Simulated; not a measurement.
# GdCoC (P4_2/mmc): Gd, Sc sharing one sublattice, part 2 of 2

How much energy does it take to mix Gd, Sc on the Gd sites of GdCoC (P4_2/mmc), and does the volume follow a straight line?

DFT PBEsol, scalar-relativistic, plane waves, PAW. The steps go on from the part before.

### Step 3. The log goes on: 2 Gd, 2 Sc on the 4 sites of Gd, cell and atoms relaxed

The log, continued:

```text
SCF iter  32: F=—  HF=-44040.867724 eV  |F-HF|=—  |Δ(HF+E_count)|=   4.12e-4  Δρ=1.51e-3 (↑1.34e-3 ↓1.51e-3)  dr2=1.11e-2  dr2_m=9.64e-5  M=14.093 μB ∫|m|=15.635 μB  β_m=0.52  ethr=4.21e-7  ⟨swp⟩=2.0  Hψ=11681  notcnv=0  defer=751  recentre
SCF iter  33: F=—  HF=-44040.867361 eV  |F-HF|=—  |Δ(HF+E_count)|=   3.63e-4  Δρ=5.61e-4 (↑3.94e-4 ↓5.61e-4)  dr2=1.29e-3  dr2_m=3.03e-5  M=14.093 μB ∫|m|=15.625 μB  β_m=0.47  ethr=4.21e-7  ⟨swp⟩=2.1  Hψ=11248  notcnv=0  defer=748
SCF iter  34: F=—  HF=-44040.867327 eV  |F-HF|=—  |Δ(HF+E_count)|=   3.44e-5  Δρ=1.77e-4 (↑1.24e-4 ↓1.77e-4)  dr2=8.88e-5  dr2_m=1.11e-5  M=14.093 μB ∫|m|=15.620 μB  β_m=0.64  ethr=4.21e-7  ⟨swp⟩=1.9  Hψ=6929  notcnv=0  defer=748
SCF iter  35: F=—  HF=-44040.867345 eV  |F-HF|=—  |Δ(HF+E_count)|=   1.87e-5  Δρ=2.34e-4 (↑2.34e-4 ↓1.96e-4)  dr2=2.60e-4  dr2_m=4.73e-6  M=14.092 μB ∫|m|=15.616 μB  β_m=0.64  ethr=6.26e-8  ⟨swp⟩=2.0  Hψ=9642  notcnv=0  defer=749
SCF iter  36: F=—  HF=-44040.867340 eV  |F-HF|=—  |Δ(HF+E_count)|=   5.69e-6  Δρ=2.23e-4 (↑1.54e-4 ↓2.23e-4)  dr2=2.01e-4  dr2_m=3.50e-6  M=14.092 μB ∫|m|=15.615 μB  β_m=0.63  ethr=6.26e-8  ⟨swp⟩=2.0  Hψ=8220  notcnv=0  defer=749
SCF iter  37: F=—  HF=-44040.867342 eV  |F-HF|=—  |Δ(HF+E_count)|=   2.33e-6  Δρ=2.27e-4 (↑2.27e-4 ↓1.66e-4)  dr2=2.19e-4  dr2_m=2.67e-6  M=14.091 μB ∫|m|=15.612 μB  β_m=0.46  ethr=6.26e-8  ⟨swp⟩=2.0  Hψ=8562  notcnv=0  defer=749
SCF iter  38: F=—  HF=-44040.867334 eV  |F-HF|=—  |Δ(HF+E_count)|=   8.18e-6  Δρ=6.44e-5 (↑4.13e-5 ↓6.44e-5)  dr2=1.26e-5  dr2_m=1.08e-6  M=14.091 μB ∫|m|=15.612 μB  β_m=0.73  ethr=6.26e-8  ⟨swp⟩=2.0  Hψ=7408  notcnv=0  defer=749
SCF iter  39: F=—  HF=-44040.867334 eV  |F-HF|=—  |Δ(HF+E_count)|=   4.24e-7  Δρ=4.54e-5 (↑4.54e-5 ↓4.41e-5)  dr2=9.01e-6  dr2_m=6.84e-7  M=14.091 μB ∫|m|=15.612 μB  β_m=0.86  ethr=8.87e-9  ⟨swp⟩=1.5  Hψ=6195  notcnv=0  defer=749
SCF iter  40: F=—  HF=-44040.867335 eV  |F-HF|=—  |Δ(HF+E_count)|=   1.02e-6  Δρ=5.66e-5 (↑4.86e-5 ↓5.66e-5)  dr2=1.55e-5  dr2_m=1.20e-7  M=14.091 μB ∫|m|=15.612 μB  β_m=0.86  ethr=6.34e-9  ⟨swp⟩=2.0  Hψ=8747  notcnv=0  defer=749
SCF iter  41: F=—  HF=-44040.867335 eV  |F-HF|=—  |Δ(HF+E_count)|=   6.17e-7  Δρ=2.62e-5 (↑2.62e-5 ↓2.29e-5)  dr2=3.10e-6  dr2_m=3.18e-8  M=14.091 μB ∫|m|=15.612 μB  β_m=0.69  ethr=6.34e-9  ⟨swp⟩=2.0  Hψ=8479  notcnv=0  defer=749
SCF iter  42: F=—  HF=-44040.867334 eV  |F-HF|=—  |Δ(HF+E_count)|=   2.00e-7  Δρ=1.82e-5 (↑1.82e-5 ↓1.37e-5)  dr2=1.31e-6  dr2_m=4.58e-8  M=14.091 μB ∫|m|=15.612 μB  β_m=0.72  ethr=2.18e-9  ⟨swp⟩=2.0  Hψ=8510  notcnv=0  defer=749
SCF iter  43: F=—  HF=-44040.867334 eV  |F-HF|=—  |Δ(HF+E_count)|=   2.56e-8  Δρ=1.62e-5 (↑1.62e-5 ↓1.38e-5)  dr2=1.26e-6  dr2_m=2.39e-8  M=14.091 μB ∫|m|=15.612 μB  β_m=0.63  ethr=9.20e-10  ⟨swp⟩=1.3  Hψ=6286  notcnv=0  defer=749
iter 44 did not close the SCF: its close was put off until two iterations running show no level that it waits for move by more than its bar (scf_convergence_deferred on its scf_iter line)
SCF iter  44: F=-44040.867334 eV  HF=-44040.867334 eV  |F-HF|=6.83e-8  |Δ(HF+E_count)|=   4.46e-8  Δρ=4.81e-6 (↑2.53e-6 ↓4.81e-6)  dr2=7.55e-8  dr2_m=2.58e-9  M=14.091 μB ∫|m|=15.612 μB  β_m=0.62  ethr=7.04e-11  ⟨swp⟩=15.7  Hψ=52338  notcnv=0
SCF iter  45: F=—  HF=-44040.867334 eV  |F-HF|=—  |Δ(HF+E_count)|=   6.68e-9  Δρ=6.71e-6 (↑5.93e-6 ↓6.71e-6)  dr2=2.12e-7  dr2_m=3.03e-9  M=14.091 μB ∫|m|=15.612 μB  β_m=0.44  ethr=5.31e-11  ⟨swp⟩=2.0  Hψ=8041  notcnv=0  recentre
SCF iter  46: F=-44040.867334 eV  HF=-44040.867334 eV  |F-HF|=2.22e-8  |Δ(HF+E_count)|=   7.63e-9  Δρ=2.54e-6 (↑2.54e-6 ↓2.38e-6)  dr2=2.55e-8  dr2_m=1.37e-9  M=14.091 μB ∫|m|=15.612 μB  ethr=5.31e-11  ⟨swp⟩=6.8  Hψ=40024  notcnv=0
SCF 1 converged in 46 iterations: F = -44040.867334 eV  dr2 = 2.55e-8
relax step   1: F+E_penalty+E_count = -44040.86733440 eV  Δ(F+E_penalty+E_count) = +0.000e0 eV  max|allowed force component| = 1.573e0 eV/Å  Δτ_max = 0.0000 Å  P = +1.335 GPa  Ω = 164.415 Å³  (46 SCF iters, dr2 threshold 1.00e-7 eV, accepted)
[... 40 lines left out ...]
relax step   2: F+E_penalty+E_count = -44041.20844613 eV  Δ(F+E_penalty+E_count) = -3.411e-1 eV  max|allowed force component| = 4.604e-1 eV/Å  Δτ_max = 0.1086 Å  P = -1.337 GPa  Ω = 166.745 Å³  energy of the carried Pulay correction = -3.178e-3 eV  (31 SCF iters, dr2 threshold 1.20e-6 eV, accepted)
[... 31 lines left out ...]
relax step   3: F+E_penalty+E_count = -44041.26330035 eV  Δ(F+E_penalty+E_count) = -5.485e-2 eV  max|allowed force component| = 1.696e-2 eV/Å  Δτ_max = 0.0410 Å  P = +0.865 GPa  Ω = 163.751 Å³  energy of the carried Pulay correction = +9.131e-4 eV  (25 SCF iters, dr2 threshold 1.20e-6 eV, accepted)
[... 22 lines left out ...]
relax step   4: F+E_penalty+E_count = -44041.26419091 eV  Δ(F+E_penalty+E_count) = -8.906e-4 eV  max|allowed force component| = 2.922e-2 eV/Å  Δτ_max = 0.0052 Å  P = -0.190 GPa  Ω = 164.776 Å³  energy of the carried Pulay correction = -4.952e-4 eV  (16 SCF iters, dr2 threshold 1.20e-6 eV, accepted)
[... 18 lines left out ...]
relax step   5: F+E_penalty+E_count = -44041.26466669 eV  Δ(F+E_penalty+E_count) = -4.758e-4 eV  max|allowed force component| = 1.215e-2 eV/Å  Δτ_max = 0.0024 Å  P = -0.000 GPa  Ω = 164.658 Å³  energy of the carried Pulay correction = -3.334e-4 eV  (13 SCF iters, dr2 threshold 2.90e-7 eV, accepted)
[... 22 lines left out ...]
relax step   6: F+E_penalty+E_count = -44041.26509319 eV  Δ(F+E_penalty+E_count) = -4.265e-4 eV  max|allowed force component| = 1.217e-2 eV/Å  Δτ_max = 0.0000 Å  P = -0.001 GPa  Ω = 164.658 Å³  stress off target by 2.68e-2 GPa  SCF on the basis re-selected at this cell (its energy is not comparable with the rows above)  (17 SCF iters)
basis re-selected at this cell: Δ(F+E_penalty+E_count) = -4.265e-4 eV, ΔP = -0.000 GPa vs the last step (what re-selecting the basis moved, of the pressure what is left beyond the Pulay correction that the steps carried, after the strain that the cell walked since its last selection, with what the two solves' SCF thresholds leave and, on support functions, any second-order correction that the steps lacked; it is no measure of the basis error at this ecutwfc). This SCF's stress stands 2.68e-2 GPa from its target on what of the cell is left free (relax.cell.stress_tol is 2.00e-1 GPa) and its largest allowed force component is 1.22e-2 eV/Å (relax.f_tol is 3.00e-2 eV/Å): within both
SCF converged after 17 iterations
Magnetization: 14.0954 μB (78.0477 up, 63.9523 down)
Absolute magnetization: 15.8557 μB (∫|ρ↑−ρ↓|, with the PAW one-centre terms)
Spin contamination: 0.5639 ħ² per cell (⟨S²⟩ above its minimum at these occupations)
Per-site moments (μB) at R_I (Å): [(0.0017114526991909933, 0.9621541521295911), (6.839838278270875, 1.0280999132590338), (0.0017093077369987654, 0.9621705777008857), (6.839783737139283, 1.0281213073319806), (-0.3424072423403354, 0.7345786175656174), (0.33694150497712716, 0.7335672907920237), (-0.3421294057538019, 0.7345833980162159), (0.33665653749584107, 0.7335404415503395), (-0.012291033200394102, 0.7335661106748782), (-0.01228151092018361, 0.7335404415503395), (-0.012287282089995745, 0.7335672907920237), (-0.012291221963128337, 0.7335776662830902)]
Free energy (F): -44041.265093 eV
Harris-Foulkes:  -44041.265093 eV  (|F-HF|=5.17e-9)
Internal energy: -44041.257745 eV  (E = F + TS)
E sigma→0 (E₀):  -44041.261419 eV
Entropy (-TS):   -0.007348 eV (-0.612 meV/atom)
Fermi energy:    13.849673 eV
--- Per-component energies (eV) ---
  E_band       = -1386.545415
  E_kinetic    = 3518.312372
  E_local      = -19609.519283  (includes V_loc(G=0)·N_el)
  E_nonlocal   = 2667.773291
  E_hartree    = 8138.822293
  E_xc         = -1501.127590
  E_vxc        = -1829.613353  (∫ρ·V_xc dr)
  E_paw        = -20862.467509  (= ΣΔE_a)
  E_vpaw       = -2411.142614  (= ΣTr[D̂ρ^β])
  E_aug_tail   = 0.000235  (compensation charges beyond the density's cutoff)
  E_ewald      = -16395.470025
  E_core_change = 2.418471  (= ΣΔE_core)
  E_smearing   = -0.007348  (= −TS)
  E_closure    = 0.000000  (closes the sum)
  Σ components = -44041.265093   (vs F -44041.265093, Δ=0.00e0)
--- Forces (eV/Å), atoms counted from 1 ---
  atom   1  Sc    -0.00004012    -0.00003971    -0.00023025
  atom   2  Gd    -0.00025587    -0.00003315    -0.00021890
  atom   3  Sc     0.00004861    -0.00001498     0.00003811
  atom   4  Gd    -0.00021884    -0.00005326     0.00000409
  atom   5  Co     0.00022837    -0.00038406    -0.00073115
  atom   6  Co     0.00009655     0.00101663     0.00091728
  atom   7  Co    -0.00045773     0.00065496    -0.00105391
  atom   8  Co     0.00083871     0.00003018     0.00053683
  atom   9  C      0.00098099     0.01131828    -0.00008850
  atom  10  C     -0.00118620    -0.01217309     0.00042259
  atom  11  C     -0.01098690    -0.00108997     0.00016913
  atom  12  C      0.01095018     0.00076866     0.00023587
  max |Σ_I F_I| component: 2.25e-6 eV/Å
--- Stress (GPa, compression-positive) ---
        0.009030      -0.015160      -0.000712
       -0.015160       0.013900       0.000266
       -0.000712       0.000266      -0.024643
  P = ⅓ Tr σ = -0.0006 GPa (-0.006 kbar)
--- Band table (eV; the first three rows and the last of 72) ---
  k-point 0 ↑: bands = ["-80.9061", "-80.9057", "-80.4591", "-80.4588", "-44.9185", "-44.9184", "-44.4951", "-44.4950", "-44.0981", "-44.0911", "-43.9703", "-43.9701", "-43.6052", "-43.5981", "-43.5774", "-43.5773", "-35.0179", "-34.9947", "-30.1881", "-30.1099", "-13.9154", "-13.7765", "-13.7685", "-13.7415", "-13.7336", "-13.6500", "-8.3606", "-7.7661", "-7.7590", "-7.6051", "-7.5983", "-7.2941", "2.1452", "3.1906", "4.3857", "4.3861", "7.8960", "8.4392", "8.5926", "9.3007", "9.8746", "9.9013", "10.0038", "10.0605", "10.1366", "10.1441", "10.2051", "10.2736", "10.2814", "10.2819", "10.2906", "10.3263", "10.3471", "10.3480", "10.3579", "10.3661", "10.3726", "10.6003", "11.1210", "11.4147", "11.4199", "11.5884", "11.6229", "11.9138", "12.1317", "12.1831", "12.1984", "12.4160", "12.5977", "12.6002", "12.6232", "12.6617", "13.0240", "13.0745", "13.0783", "13.2870", "13.4103", "13.6815", "13.9269", "13.9287", "14.3281", "14.8785", "14.9351", "15.0857", "15.3578", "15.3684", "15.5990", "17.4582", "17.5393", "17.7045", "17.7636", "17.8404", "17.8671", "18.4421", "18.7433"]
[... 3 lines left out ...]
--- Relaxed structure (5 steps of the walk, 5 accepted, 1 SCFs on fresh bases) ---
  F+E_penalty+E_count = -44041.26509319 eV   max|allowed force component| = 1.217e-2 eV/Å   (the final SCF, on the basis selected at the relaxed cell)
  cell:  # Å, volume = 164.6576 Å³
    - [3.5528609179641175, -3.5528080905694166, 3.768861855810248e-5]
    - [3.5522406799570727, 3.552187852562372, 1.12691304472127e-5]
    - [4.4922312308794346e-5, -2.4241810950642772e-5, 6.5234539939511285]
  atoms:
    - { symbol: Sc, position: [0.499133428612277, 0.5005486987493228, 0.7498894941468792] }
    - { symbol: Gd, position: [-0.0008612206329359381, 0.00058807368381308, 0.7498896401651164] }
    - { symbol: Sc, position: [0.49913143688629874, 0.5005488315707913, 0.24988878056948566] }
    - { symbol: Gd, position: [-0.0008578491054373009, 0.0005971584167922177, 0.24988917654814213] }
    - { symbol: Co, position: [-0.0009807541668433353, 0.500624379708371, -0.000538178973411627] }
    - { symbol: Co, position: [0.4991922948833018, 0.00043967990297663894, 0.00034814835880603583] }
    - { symbol: Co, position: [-0.0007818821083932959, 0.5006219111427306, 0.50038282514256] }
    - { symbol: Co, position: [0.4990857142648315, 0.000477417757929507, 0.4993637896914052] }
    - { symbol: C, position: [0.26461224331353184, 0.2656550013433516, 0.4998954194483688] }
    - { symbol: C, position: [0.7337040095665224, 0.735444522188275, 0.4998837454662698] }
    - { symbol: C, position: [0.26454791758003715, 0.7354193841015765, -0.00011521249814406538] }
    - { symbol: C, position: [0.7336419767068082, 0.2656389884340692, -0.00011705276547767742] }
--- Löwdin populations: 12 sites ---
  site symbol       q [e]    m [muB]
     0     Sc     10.2594     0.0155
     1     Gd     17.8326     7.0658
     2     Sc     10.2594     0.0155
     3     Gd     17.8327     7.0656
     4     Co     16.4723    -0.3818
     5     Co     16.4698     0.3732
     6     Co     16.4724    -0.3815
     7     Co     16.4698     0.3729
     8      C      4.8097    -0.0167
     9      C      4.8097    -0.0166
    10      C      4.8097    -0.0167
    11      C      4.8097    -0.0167
  spilling = 0.004879 (of n_electrons = 142.000000)
--- Occupation matrices: 2 shells (Löwdin-built; ε = 2.00e-2, provisional) ---
  Gd1 f_4F: site group C1 (1)
  Gd1 f_4F up     Tr n = 6.9842  λ = 0.996 0.997 0.998 0.998 0.998 0.998 0.999  [7× z3 0.14 A(1.00)]
  Gd1 f_4F dn     Tr n = 0.1363  λ = 0.014 0.015 0.016 0.019 0.020 0.024 0.027  [7× z3 0.14 A(1.00)]
  Gd3 f_4F: site group C1 (1)
  Gd3 f_4F up     Tr n = 6.9842  λ = 0.996 0.997 0.998 0.998 0.998 0.998 0.999  [7× z3 0.14 A(1.00)]
  Gd3 f_4F dn     Tr n = 0.1363  λ = 0.014 0.015 0.016 0.019 0.020 0.024 0.027  [7× z3 0.14 A(1.00)]
  Tr n, λ and their labels are of the run-group-symmetrised matrices; stabiliser: 1 of 2 elements of G0×{1,Θ} (closed), max defect 8.3e-16 at τ = 4.2e-3
```

Wall time 98 s (8 threads of Intel Xeon Platinum 8559C (Emerald Rapids), shared host); peak memory 1.6 GiB.

The steps of the relaxation:

```tsv
step	energy from step 1 (eV/cell)	largest force component (eV/Å)	pressure (GPa)	volume (Å³)
1	0.0000	1.5734	1.33	164.41
2	-0.3411	0.4604	-1.34	166.75
3	-0.3960	0.0170	0.87	163.75
4	-0.3969	0.0292	-0.19	164.78
5	-0.3973	0.0122	0.00	164.66
6	-0.3978	0.0122	0.00	164.66
```

Step 1 is the start. Step 6 repeats the geometry before on a plane-wave basis chosen anew for that cell, so the energy can jump there without any move; the table keeps such jumps.

| input's cell | before | after | change |
| --- | --- | --- | --- |
| a (Å) | 5.023 | 5.024 | +0.0 % |
| b (Å) | 5.023 | 5.024 | +0.0 % |
| c (Å) | 6.518 | 6.523 | +0.1 % |
| volume (Å³/atom) | 13.70 | 13.72 | +0.1 % |

The largest move, 0.13 Å, apart from the change of the cell, is shared by several atoms, C9 among them.

Result: free energy -44041.265 eV, no gap on the mesh, cell moment 14.10 μB.

Density in a lattice plane of the grid's cell (edges 5.02 and 6.52 Å, at 0.000 of the third edge), which holds Gd and Co.

Ten even steps from ' ' (0.12 e/Å³) to '@' (56.81 e/Å³):
```
                ::--::              
                                    
                                    
....                              ..
::..                              ..
....                              ..
                                    
                                    
                ::--::              
                ==@@==              
                ::==::              
                                    
                                    
....                              ..
::..                              ..
....                              ..
                                    
                                    
                ::==::              
                ++@@==              
```
Columns run along the first of these edges and rows up along the second, over one cell in 18 and 20 even steps from the bottom left corner. Atoms in the plane (fractional): Gd at (1.00, 0.75), Gd at (1.00, 0.25), Co at (0.50, 0.00), Co at (0.50, 0.50).

ELF in the same plane.

Values, 12 rows by 10 columns:
```
0.34 0.19 0.20 0.24 0.27 0.52 0.26 0.24 0.19 0.19
0.81 0.78 0.26 0.19 0.22 0.17 0.22 0.19 0.27 0.78
0.12 0.81 0.49 0.11 0.28 0.31 0.28 0.11 0.51 0.80
0.84 0.79 0.26 0.19 0.22 0.16 0.22 0.19 0.27 0.80
0.33 0.19 0.20 0.24 0.27 0.53 0.26 0.24 0.19 0.19
0.05 0.13 0.40 0.19 0.57 0.98 0.55 0.20 0.40 0.12
0.32 0.19 0.20 0.23 0.27 0.54 0.27 0.24 0.20 0.19
0.84 0.79 0.26 0.19 0.21 0.16 0.22 0.19 0.27 0.80
0.12 0.81 0.49 0.11 0.28 0.31 0.28 0.11 0.51 0.80
0.81 0.78 0.27 0.19 0.22 0.17 0.22 0.19 0.28 0.78
0.34 0.19 0.20 0.24 0.27 0.52 0.27 0.24 0.19 0.19
0.05 0.14 0.41 0.19 0.58 0.98 0.57 0.20 0.40 0.13
```
Columns run along the first of these edges and rows up along the second, over one cell in 10 and 12 even steps from the bottom left corner. Atoms in the plane (fractional): Gd at (1.00, 0.75), Gd at (1.00, 0.25), Co at (0.50, 0.00), Co at (0.50, 0.50).

Both are smooth fields of the valence electrons: close to the nuclei they are not physical.

Spin density (up less down) in a lattice plane of the grid's cell (edges 5.02 and 6.52 Å, at 0.000 of the third edge), which holds Gd and Co.

Ten even steps from ' ' (0.00 e/Å³) to '@' (14.79 e/Å³):
```
                                    
                                    
..                                  
**--..                          ..==
@@**..                          ::**
**--..                          ..--
..                                  
                                    
                                    
                  ..                
                                    
                                    
..                                  
++--..                          ..--
@@**..                          ::**
**--..                          ..==
..                                  
                                    
                                    
                  ..                
```
Columns run along the first of these edges and rows up along the second, over one cell in 18 and 20 even steps from the bottom left corner. Atoms in the plane (fractional): Gd at (1.00, 0.75), Gd at (1.00, 0.25), Co at (0.50, 0.00), Co at (0.50, 0.50).

Outside the cores ELF peaks at 0.81 beside C, off the lines to its neighbours, 0.7 Å from C.

### Step 4. Results

What follows sums up all 2 parts.

End members: Gd 14.940 Å³/atom, Sc 12.501 Å³/atom.

| sites taken | mixing energy (meV/site) | volume (Å³/atom) | excess volume | gap on the mesh (eV) | cell moment (μB) |
| --- | --- | --- | --- | --- | --- |
| 2 Gd, 2 Sc | 73.8 | 13.721 | +0.01 % | metal | 14.1 |

Mixing costs 74 meV per mixed site. Ideal entropy of mixing would balance the largest value at about 1240 K. The volume follows the straight line between the end members. Each cell is one random arrangement in a small cell. No Hubbard term acts on the 4f shell of Gd, so its valence, moment and levels hold for this functional alone. The electronic state reached may lie above the lowest one, which would shift these energies. Spin–orbit coupling is left out.
